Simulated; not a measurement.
# GaN (h-MgO (five-fold) type): maximally localised Wannier functions

Aim: build maximally localised Wannier functions for GaN (h-MgO (five-fold) type) from several sets of trial orbitals, and check spreads and centres, and how well the models interpolate the bands. The runs, in order: PBE, anion s p, 6×6×4; PBE, anion s p, 6×6×2; PBE, anion s p, 12×12×6; PBE, anion p, 6×6×4; PBE, all s p, disentangled, 6×6×4; PBE, cation s and anion p, disentangled, 6×6×4; r2SCAN, anion s p, 6×6×4; r2SCAN, anion p, 6×6×4; r2SCAN, all s p, disentangled, 6×6×4; HSE06, anion s p, 6×6×4 (level, trial orbitals, Wannier mesh).

Program: an electronic-structure code. Level of theory: plane waves, PAW. These are calculated values, not measurements.

1 further run of the same task is left out (it didn't finish).

### Step 1. Starting point

The structure is hexagonal, space group P6_3/mmc (No. 194). Conventional cell: a = 3.300 Å, b = 3.300 Å, c = 4.756 Å, α = 90.00°, β = 90.00°, γ = 120.00°. Ga (site symmetry -6m2) is surrounded by 3 N at 1.91 Å. Around N (site symmetry -6m2) lie 3 Ga at 1.91 Å.

Coordinates:

```xyz
4
Lattice="3.3000 0.0000 0.0000 -1.6500 2.8579 0.0000 0.0000 0.0000 4.7559" Properties=species:S:1:pos:R:3 pbc="T T T"
Ga    0.0000    1.9053    1.1890
Ga    1.6500    0.9526    3.5669
N     1.6500    0.9526    1.1890
N     0.0000    1.9053    3.5669
```

The cell was relaxed beforehand with r2SCAN; those runs aren't shown.

### Step 2. PBE, anion s p, 6×6×4

Input file input.yaml:

```yaml
crystal:
  lattice:
    - [3.3000346593, 0.0, 0.0]
    - [-1.6500173297, 2.8579138483, 0.0]
    - [0.0, 0.0, 4.7558752947]
  atoms:
    - { symbol: Ga, position: [0.3333333333, 0.6666666667, 0.25] }
    - { symbol: Ga, position: [0.6666666667, 0.3333333333, 0.75] }
    - { symbol: "N", position: [0.6666666667, 0.3333333333, 0.25] }
    - { symbol: "N", position: [0.3333333333, 0.6666666667, 0.75] }
kpoints:
  mp_grid: { grid: [9, 9, 4] }
  band_path:
    path:
      - [[0.0, 0.0, 0.0], [0.5, -4.646583843822e-17, 1.172874438409e-33], [0.3333333333333, 0.3333333333333, 1.093578496388e-33], [0.0, 0.0, 0.0], [-1.326338648621e-50, -1.569806903185e-51, 0.5], [0.5, -4.646583843822e-17, 0.5], [0.3333333333333, 0.3333333333333, 0.5], [-1.326338648621e-50, -1.569806903185e-51, 0.5]]
      - [[0.5, -4.646583843822e-17, 0.5], [0.5, -4.646583843822e-17, 1.172874438409e-33]]
      - [[0.3333333333333, 0.3333333333333, 0.5], [0.3333333333333, 0.3333333333333, 1.093578496388e-33]]
    npoints: 10
hamiltonian:
  xc: pbe
scf:
  occupations: { method: fixed }
  n_extra_bands: 6
output:
  forces: false
  stress: false
  eigenvalues: true
  wannier:
    kmesh: [6, 6, 4]
    projections: [{ species: "N", l: s, shell: 2 }, { species: "N", l: p, shell: 2 }]
    minimise: true
    write_hr: true
    conv_tol: 1.0e-08
    max_iter: 3000
  write_density: true
  write_potential: true
  elf: true
  volumetric_format: npy
```

On the command line:

```
$ dft run input.yaml --threads 4 --pin off --max-ram 3686MiB --backend cpu --events-out ev --progress --plain --runs-dir out
```

What it wrote:

```text
Warning: RAYON_NUM_THREADS=4 ignored (pool sized by the plan → 4); use --threads N
scf.n_extra_bands = 6 over 18 filled bands (N_el = 36.0): the run solves 24 bands
Engine: dft, x86_64-unknown-linux-gnu
Pseudopotentials: kind: paw
Pseudopotential: Ga, paw, valence charge 13, recommended cutoff 420 eV (normal), Ga.paw
Pseudopotential: N, paw, valence charge 5, recommended cutoff 420 eV (normal), N.paw
Functional definition: PBE
  parameter kappa = 0.804
  parameter beta = 0.06672455060314922
  exchange = pbe_x(kappa = kappa, mu = beta*pi^2/3)
  correlation = pbe_c(beta = beta)
Crystal: 4 atoms, lattice volume = 44.854 Å³
Basis set: ecut = 420 eV, 915 PW (Γ)
Bands: 24, of which v1, the nominal top of the filled ones, is band 18 counted from 1 (17 counted from 0)
Symmetry: 24 space group operations
Space group: P63/mmc (ITA 194), of the structure as read, at distance tolerance 3.6e-5 Å
k-points: 36 of 324
Non-local potential: Ga, projectors of the file, l = 0: 2, l = 1: 2, l = 2: 3, l = 3: 1
Non-local potential: N, projectors of the file, l = 0: 2, l = 1: 2, l = 2: 1
PAW form: soft (Blöchl's): semilocal exchange-correlation on the pseudo side does not see the compensation charge
PAW one-centre angular grid: Ga, 590 points (default); XC on 64 Gauss nodes
PAW one-centre angular grid: N, 110 points (default); XC on 64 Gauss nodes
Initial density: superposition of atomic densities (neutral atoms: chi_scale 0, normalization atom), corrected by the library's trained network
Initial wavefunctions: pseudopotential atomic-orbital guess
Functional: x = pbe(κ = 0.804, μ = 0.2195149727645171), c = pbe(β = 0.06672455060314922)
SCF iter   1: F=—  HF=-8334.862970 eV  |F-HF|=—  |Δ(HF+E_count)|=         —  Δρ=3.25e-3  dr2=4.42e-3  ethr=1.77e-3  ⟨swp⟩=4.2  Hψ=3044  notcnv=0  defer=110
preconditioner: auto → Resta (q_TF=auto, 2.630 Å⁻¹)  ε∞=4.6  [insulator: Δε(μ)=1.471 eV  Ē_g=17.621 eV  n_scr=20 (ndim 8)  ℏωp=33.3 eV  f_vac=0.014  ε∞_Penn≈4.6]
SCF iter   2: F=—  HF=-8334.862904 eV  |F-HF|=—  |Δ(HF+E_count)|=   6.65e-5  Δρ=1.01e-3  dr2=3.28e-4  ethr=1.23e-5  ⟨swp⟩=2.0  Hψ=1616  notcnv=0  defer=143
SCF iter   3: F=—  HF=-8334.863271 eV  |F-HF|=—  |Δ(HF+E_count)|=   3.67e-4  Δρ=5.36e-4  dr2=1.17e-4  ethr=9.11e-7  ⟨swp⟩=2.0  Hψ=1051  notcnv=0  defer=134
SCF iter   4: F=—  HF=-8334.863483 eV  |F-HF|=—  |Δ(HF+E_count)|=   2.11e-4  Δρ=1.22e-4  dr2=8.53e-6  ethr=3.25e-7  ⟨swp⟩=2.4  Hψ=1483  notcnv=0  defer=137
SCF iter   5: F=—  HF=-8334.863489 eV  |F-HF|=—  |Δ(HF+E_count)|=   6.38e-6  Δρ=8.33e-5  dr2=1.93e-6  ethr=2.37e-8  ⟨swp⟩=2.0  Hψ=1431  notcnv=0  defer=67
SCF iter   6: F=—  HF=-8334.863491 eV  |F-HF|=—  |Δ(HF+E_count)|=   1.85e-6  Δρ=1.97e-5  dr2=1.20e-7  ethr=5.35e-9  ⟨swp⟩=2.0  Hψ=1409  notcnv=0  defer=67
SCF iter   7: F=-8334.863491 eV  HF=-8334.863491 eV  |F-HF|=4.18e-10  |Δ(HF+E_count)|=   1.19e-7  Δρ=2.63e-6  dr2=2.41e-9  ethr=2.78e-10  ⟨swp⟩=7.6  Hψ=3584  notcnv=0
SCF 1 converged in 7 iterations: F = -8334.863491 eV  dr2 = 2.41e-9
NSCF: frozen V_eff on 93 k-points
NSCF: frozen V_eff on 25 k-points
the Wannier pass solved 25 of the 144 points of its mesh, and has the states at the others by symmetry: states obtained by the crystal's operations at points that were solved too leave a residual of 1.84e-13 eV (read by the count's bands and the next), within 5.56e-6 eV
SCF converged after 7 iterations
Free energy (F): -8334.863491 eV
Harris-Foulkes:  -8334.863491 eV  (|F-HF|=4.18e-10)
Internal energy: -8334.863491 eV  (E = F + TS)
E sigma→0 (E₀):  -8334.863491 eV
Fermi energy:    10.582420 eV
--- Per-component energies (eV) ---
  E_band       = -1.953787
  E_kinetic    = 494.913739
  E_local      = -3860.810531  (includes V_loc(G=0)·N_el)
  E_nonlocal   = 950.039917
  E_hartree    = 1779.633821
  E_xc         = -257.405799
  E_vxc        = -268.089815  (∫ρ·V_xc dr)
  E_paw        = -4242.164457  (= ΣΔE_a)
  E_vpaw       = -877.275077  (= ΣTr[D̂ρ^β])
  E_aug_tail   = 0.000088  (compensation charges beyond the density's cutoff)
  E_ewald      = -3199.070269
  E_smearing   = -0.000000  (= −TS)
  E_closure    = -0.000000  (closes the sum)
  Σ components = -8334.863491   (vs F -8334.863491, Δ=0.00e0)
--- Band table (eV; the first three rows and the last of 36) ---
  k-point 0: bands = ["-6.1437", "-5.2352", "-3.6569", "-3.6569", "-3.6485", "-3.6485", "-3.4704", "-3.4704", "-3.4110", "-3.3170", "-3.3170", "-1.3496", "3.9836", "8.4830", "8.4830", "9.6556", "9.6556", "10.5824", "12.0408", "12.6435", "18.9038", "18.9038", "20.2070", "20.9409"]
  k-point 1: bands = ["-5.9330", "-5.2735", "-3.6728", "-3.6728", "-3.6619", "-3.6619", "-3.4316", "-3.4316", "-3.3597", "-3.3281", "-3.3281", "-2.0672", "5.0945", "8.6586", "8.6586", "9.1404", "9.4928", "9.4928", "13.1338", "13.4235", "18.9127", "18.9127", "19.4389", "20.2693"]
  k-point 2: bands = ["-5.5059", "-5.5059", "-3.6800", "-3.6800", "-3.6800", "-3.6800", "-3.3681", "-3.3681", "-3.3681", "-3.3681", "-3.0048", "-3.0048", "7.1450", "7.1450", "9.0808", "9.0808", "9.0808", "9.0808", "14.1503", "14.1503", "18.4723", "18.4723", "19.3128", "19.3128"]
  k-point 35: bands = ["-4.8491", "-4.8491", "-3.6383", "-3.6383", "-3.4531", "-3.4531", "-3.4303", "-3.4303", "-3.4068", "-3.4068", "-1.6319", "-1.6319", "3.4444", "3.4444", "5.3933", "5.3933", "10.0105", "10.0105", "16.1251", "16.1251", "18.1592", "18.1592", "18.6591", "18.6591"]
Wannier search: line search 1 of at most 3000: gauge-dependent spread (as the search counts it) 1.0328560 Å², largest recent change 5.2e-1 Å² and fall left 9.9e-4 Å² against conv_tol 1.0e-8 Å², 0 stops escaped
```

Wall time 5.5 s (4 threads of Intel Xeon at 2.50GHz (Skylake/Cascade Lake), shared host); peak memory 0.36 GiB.

wannier.win names the bands that the functions span: 1-2, 13-18 (counted from 1; 18 are filled).

The head of wannier.spreads.toml:

```toml
omega_i_ang2 = 12.721970116664522
omega_d_ang2 = 0.008269753552979127
omega_od_ang2 = 0.5014305630658721
omega_total_ang2 = 13.231670433283373
least_projectability = 0.33688882200409154
b_vectors_match_mmn = true
n_iter = 29
converged = true
rejected_fitted_steps = 1
```

The functions (centres in Å, on-site energies from the top of the filled bands):

| n | x | y | z | spread (Å²) | on-site (eV) | nearest atoms | distance (Å) |
| --- | --- | --- | --- | --- | --- | --- | --- |
| 1 | 1.391 | 1.102 | 1.271 | 1.643 | -7.055 | N3 | 0.31 |
| 2 | 0.259 | 1.756 | 3.649 | 1.643 | -7.055 | N4 | 0.31 |
| 3 | 1.650 | 0.953 | 0.935 | 1.685 | -5.578 | N3 | 0.25 |
| 4 | 1.909 | 1.102 | 1.271 | 1.643 | -7.055 | N3 | 0.31 |
| 5 | 1.650 | 0.653 | 1.271 | 1.643 | -7.055 | N3 | 0.31 |
| 6 | 0.000 | 1.905 | 3.313 | 1.685 | -5.578 | N4 | 0.25 |
| 7 | -0.259 | 1.756 | 3.649 | 1.643 | -7.055 | N4 | 0.31 |
| 8 | 0.000 | 2.205 | 3.649 | 1.643 | -7.055 | N4 | 0.31 |

The largest hoppings ⟨m, 0|H|n, R⟩, one of each Hermitian pair (signs follow the phases of the functions):

| m | n | R | distance (Å) | t (eV) |
| --- | --- | --- | --- | --- |
| 1 | 3 | 0 0 0 | 0.45 | 3.058 |
| 6 | 8 | 0 0 0 | 0.45 | 3.058 |
| 3 | 5 | 0 0 0 | 0.45 | -3.058 |
| 2 | 6 | 0 0 0 | 0.45 | 3.058 |
| 3 | 4 | 0 0 0 | 0.45 | 3.058 |
| 6 | 7 | 0 0 0 | 0.45 | -3.058 |
| 2 | 8 | 0 0 0 | 0.52 | -2.913 |
| 7 | 8 | 0 0 0 | 0.52 | 2.913 |
| 2 | 7 | 0 0 0 | 0.52 | 2.913 |
| 1 | 4 | 0 0 0 | 0.52 | -2.913 |
| 1 | 5 | 0 0 0 | 0.52 | 2.913 |
| 4 | 5 | 0 0 0 | 0.52 | 2.913 |
| 2 | 3 | 0 0 1 | 2.60 | 0.728 |
| 1 | 6 | 0 0 0 | 2.60 | 0.728 |

Interpolated bands at the corners of the path, eV from the top of the filled bands:

| point | e1 | e2 | e3 | e4 | e5 | e6 | e7 | e8 |
| --- | --- | --- | --- | --- | --- | --- | --- | --- |
| Γ | -16.73 | -15.82 | -6.60 | -2.10 | -2.10 | -0.93 | -0.93 | 0.00 |
| M | -15.74 | -15.56 | -7.05 | -5.98 | -4.01 | -3.98 | -2.16 | -1.94 |
| K | -15.58 | -15.58 | -6.34 | -6.02 | -6.02 | -3.72 | -2.87 | -2.87 |
| Γ | -16.73 | -15.82 | -6.60 | -2.10 | -2.10 | -0.93 | -0.93 | 0.00 |
| A | -16.09 | -16.09 | -3.44 | -3.44 | -1.50 | -1.50 | -1.50 | -1.50 |
| L | -15.50 | -15.50 | -7.47 | -7.47 | -3.14 | -3.14 | -1.18 | -1.18 |
| H | -15.43 | -15.43 | -7.14 | -7.14 | -5.19 | -5.19 | -0.57 | -0.57 |
| A | -16.09 | -16.09 | -3.44 | -3.44 | -1.50 | -1.50 | -1.50 | -1.50 |
| L | -15.50 | -15.50 | -7.47 | -7.47 | -3.14 | -3.14 | -1.18 | -1.18 |
| M | -15.74 | -15.56 | -7.05 | -5.98 | -4.01 | -3.98 | -2.16 | -1.94 |
| H | -15.43 | -15.43 | -7.14 | -7.14 | -5.19 | -5.19 | -0.57 | -0.57 |
| K | -15.58 | -15.58 | -6.34 | -6.02 | -6.02 | -3.72 | -2.87 | -2.87 |

Along the path each interpolated band stays within 0.00, 0.00, 0.04, 0.07, 0.05, 0.07, 0.02, 0.09 eV of the nearest computed level, from the lowest band up.

Density in a lattice plane of the grid's cell (edges 3.30 and 4.76 Å, at 0.333 of the third edge), which holds Ga and N.

Values in e/Å³, 12 rows by 8 columns:
```
 0.17  0.17  0.17  0.19  0.33  0.56  0.50  0.26
 0.32  0.33  0.33  0.38  1.34  7.38  4.83  0.71
 0.41  0.42  0.43  0.52  3.87 37.43 22.39  1.35
 0.32  0.33  0.33  0.38  1.34  7.38  4.83  0.71
 0.17  0.17  0.17  0.19  0.33  0.56  0.50  0.26
 0.11  0.10  0.10  0.13  0.21  0.28  0.26  0.17
 0.17  0.13  0.14  0.21  0.44  0.74  0.66  0.34
 0.33  0.26  0.27  0.43  1.26  2.72  2.31  0.85
 0.43  0.35  0.37  0.59  1.97  3.51  3.29  1.27
 0.33  0.26  0.27  0.43  1.26  2.72  2.31  0.85
 0.17  0.13  0.14  0.21  0.44  0.74  0.66  0.34
 0.11  0.10  0.10  0.13  0.21  0.28  0.26  0.17
```
Columns run along the first of these edges and rows up along the second, over one cell in 8 and 12 even steps from the bottom left corner. Atoms in the plane (fractional): Ga at (0.67, 0.75), N at (0.67, 0.25).

ELF in the same plane.

Values, 12 rows by 8 columns:
```
0.21 0.31 0.29 0.19 0.17 0.19 0.18 0.16
0.36 0.54 0.51 0.29 0.16 0.05 0.07 0.20
0.38 0.60 0.57 0.31 0.11 0.17 0.04 0.17
0.36 0.54 0.51 0.29 0.16 0.05 0.07 0.20
0.21 0.31 0.29 0.19 0.17 0.19 0.18 0.16
0.10 0.10 0.10 0.12 0.20 0.26 0.25 0.17
0.21 0.12 0.14 0.31 0.64 0.79 0.77 0.54
0.36 0.18 0.21 0.52 0.80 0.70 0.75 0.77
0.39 0.20 0.23 0.56 0.75 0.16 0.37 0.80
0.36 0.18 0.21 0.52 0.80 0.70 0.75 0.77
0.21 0.12 0.14 0.31 0.64 0.79 0.77 0.54
0.10 0.10 0.10 0.12 0.20 0.26 0.25 0.17
```
Columns run along the first of these edges and rows up along the second, over one cell in 8 and 12 even steps from the bottom left corner. Atoms in the plane (fractional): Ga at (0.67, 0.75), N at (0.67, 0.25).

Both are smooth fields of the valence electrons: close to the nuclei they are not physical.

The highest ELF values outside the cores: 0.84 in the shell around N, 0.6 Å from N.

### Step 3. PBE, anion s p, 6×6×2

input.yaml, as its differences from that of step 2:

```diff
@@ -28,3 +28,3 @@
   wannier:
-    kmesh: [6, 6, 4]
+    kmesh: [6, 6, 2]
     projections: [{ species: "N", l: s, shell: 2 }, { species: "N", l: p, shell: 2 }]
```

On the command line:

```
$ dft run input.yaml --threads 4 --pin off --max-ram 3686MiB --backend cpu --events-out ev --progress --plain --runs-dir out
```

What it wrote, shortened:

```text
Warning: RAYON_NUM_THREADS=4 ignored (pool sized by the plan → 4); use --threads N
scf.n_extra_bands = 6 over 18 filled bands (N_el = 36.0): the run solves 24 bands
[...]
[... 4 set-up lines as earlier in the session ...]
[...]
Crystal: 4 atoms, lattice volume = 44.854 Å³
[...]
SCF converged after 7 iterations
Free energy (F): -8334.863491 eV
[...]
E sigma→0 (E₀):  -8334.863491 eV
Fermi energy:    10.582420 eV
[...]
--- Band table (eV; the first three rows and the last of 36) ---
[... band rows left out ...]
[...]
Wannier search: line search 1 of at most 3000: gauge-dependent spread (as the search counts it) 1.0664048 Å², largest recent change 4.3e-1 Å² and fall left 1.2e-3 Å² against conv_tol 1.0e-8 Å², 0 stops escaped
```

Wall time 5.8 s (4 threads of Intel Xeon at 2.50GHz (Skylake/Cascade Lake), shared host); peak memory 0.36 GiB.

wannier.win names the bands that the functions span: 1-2, 13-18 (counted from 1; 18 are filled).

The head of wannier.spreads.toml:

```toml
omega_i_ang2 = 12.050673343282298
omega_d_ang2 = 0.012751222490719468
omega_od_ang2 = 0.544782128510968
omega_total_ang2 = 12.608206694283986
least_projectability = 0.3368888219830523
b_vectors_match_mmn = true
n_iter = 37
converged = true
rejected_fitted_steps = 3
```

The functions (centres in Å, on-site energies from the top of the filled bands):

| n | x | y | z | spread (Å²) | on-site (eV) | nearest atoms | distance (Å) |
| --- | --- | --- | --- | --- | --- | --- | --- |
| 1 | 1.913 | 1.104 | 1.272 | 1.599 | -7.185 | N3 | 0.31 |
| 2 | 0.000 | 1.905 | 3.843 | 1.508 | -5.183 | N4 | 0.28 |
| 3 | 1.650 | 0.953 | 0.913 | 1.508 | -5.183 | N3 | 0.28 |
| 4 | 1.387 | 1.104 | 1.272 | 1.599 | -7.185 | N3 | 0.31 |
| 5 | 1.650 | 0.649 | 1.272 | 1.599 | -7.185 | N3 | 0.31 |
| 6 | -0.263 | 1.754 | 3.484 | 1.599 | -7.185 | N4 | 0.31 |
| 7 | 0.263 | 1.754 | 3.484 | 1.599 | -7.185 | N4 | 0.31 |
| 8 | 0.000 | 2.209 | 3.484 | 1.599 | -7.185 | N4 | 0.31 |

Along the path each interpolated band stays within 0.01, 0.00, 0.23, 0.22, 0.05, 0.29, 0.21, 0.36 eV of the nearest computed level, from the lowest band up.

### Step 4. PBE, anion s p, 12×12×6

input.yaml, as its differences from that of step 3:

```diff
@@ -28,3 +28,3 @@
   wannier:
-    kmesh: [6, 6, 2]
+    kmesh: [12, 12, 6]
     projections: [{ species: "N", l: s, shell: 2 }, { species: "N", l: p, shell: 2 }]
@@ -34,5 +34 @@
     max_iter: 3000
-  write_density: true
-  write_potential: true
-  elf: true
-  volumetric_format: npy
```

On the command line:

```
$ dft run input.yaml --threads 4 --pin off --max-ram 3686MiB --backend cpu --events-out ev --progress --plain --runs-dir out
```

What it wrote, shortened:

```text
Warning: RAYON_NUM_THREADS=4 ignored (pool sized by the plan → 4); use --threads N
scf.n_extra_bands = 6 over 18 filled bands (N_el = 36.0): the run solves 24 bands
[...]
[... 4 set-up lines as earlier in the session ...]
[...]
Crystal: 4 atoms, lattice volume = 44.854 Å³
[...]
SCF converged after 7 iterations
Free energy (F): -8334.863491 eV
[...]
E sigma→0 (E₀):  -8334.863491 eV
Fermi energy:    10.582420 eV
[...]
--- Band table (eV; the first three rows and the last of 36) ---
[... band rows left out ...]
[...]
Wannier search: line search 1 of at most 3000: gauge-dependent spread (as the search counts it) 0.9935003 Å², largest recent change 6.3e-1 Å² and fall left 3.6e-4 Å² against conv_tol 1.0e-8 Å², 0 stops escaped
```

Wall time 15 s (4 threads of Intel Xeon at 2.50GHz (Skylake/Cascade Lake), shared host); peak memory 0.59 GiB.

wannier.win names the bands that the functions span: 1-2, 13-18 (counted from 1; 18 are filled).

The head of wannier.spreads.toml:

```toml
omega_i_ang2 = 13.47466112501229
omega_d_ang2 = 0.008123453353308049
omega_od_ang2 = 0.4395476470280813
omega_total_ang2 = 13.92233222539368
least_projectability = 0.336888821937996
b_vectors_match_mmn = true
n_iter = 25
converged = true
rejected_fitted_steps = 1
```

The functions (centres in Å, on-site energies from the top of the filled bands):

| n | x | y | z | spread (Å²) | on-site (eV) | nearest atoms | distance (Å) |
| --- | --- | --- | --- | --- | --- | --- | --- |
| 1 | 1.402 | 1.096 | 1.274 | 1.733 | -6.943 | N3 | 0.30 |
| 2 | -0.248 | 1.762 | 3.652 | 1.733 | -6.943 | N4 | 0.30 |
| 3 | 1.650 | 0.953 | 0.932 | 1.762 | -5.917 | N3 | 0.26 |
| 4 | 1.898 | 1.096 | 1.274 | 1.733 | -6.943 | N3 | 0.30 |
| 5 | 1.650 | 0.666 | 1.274 | 1.733 | -6.943 | N3 | 0.30 |
| 6 | 0.000 | 1.905 | 3.309 | 1.762 | -5.917 | N4 | 0.26 |
| 7 | 0.248 | 1.762 | 3.652 | 1.733 | -6.943 | N4 | 0.30 |
| 8 | 0.000 | 2.192 | 3.652 | 1.733 | -6.943 | N4 | 0.30 |

Along the path each interpolated band stays within 0.00, 0.00, 0.01, 0.02, 0.00, 0.03, 0.00, 0.03 eV of the nearest computed level, from the lowest band up.

[end of part 1 of 4]
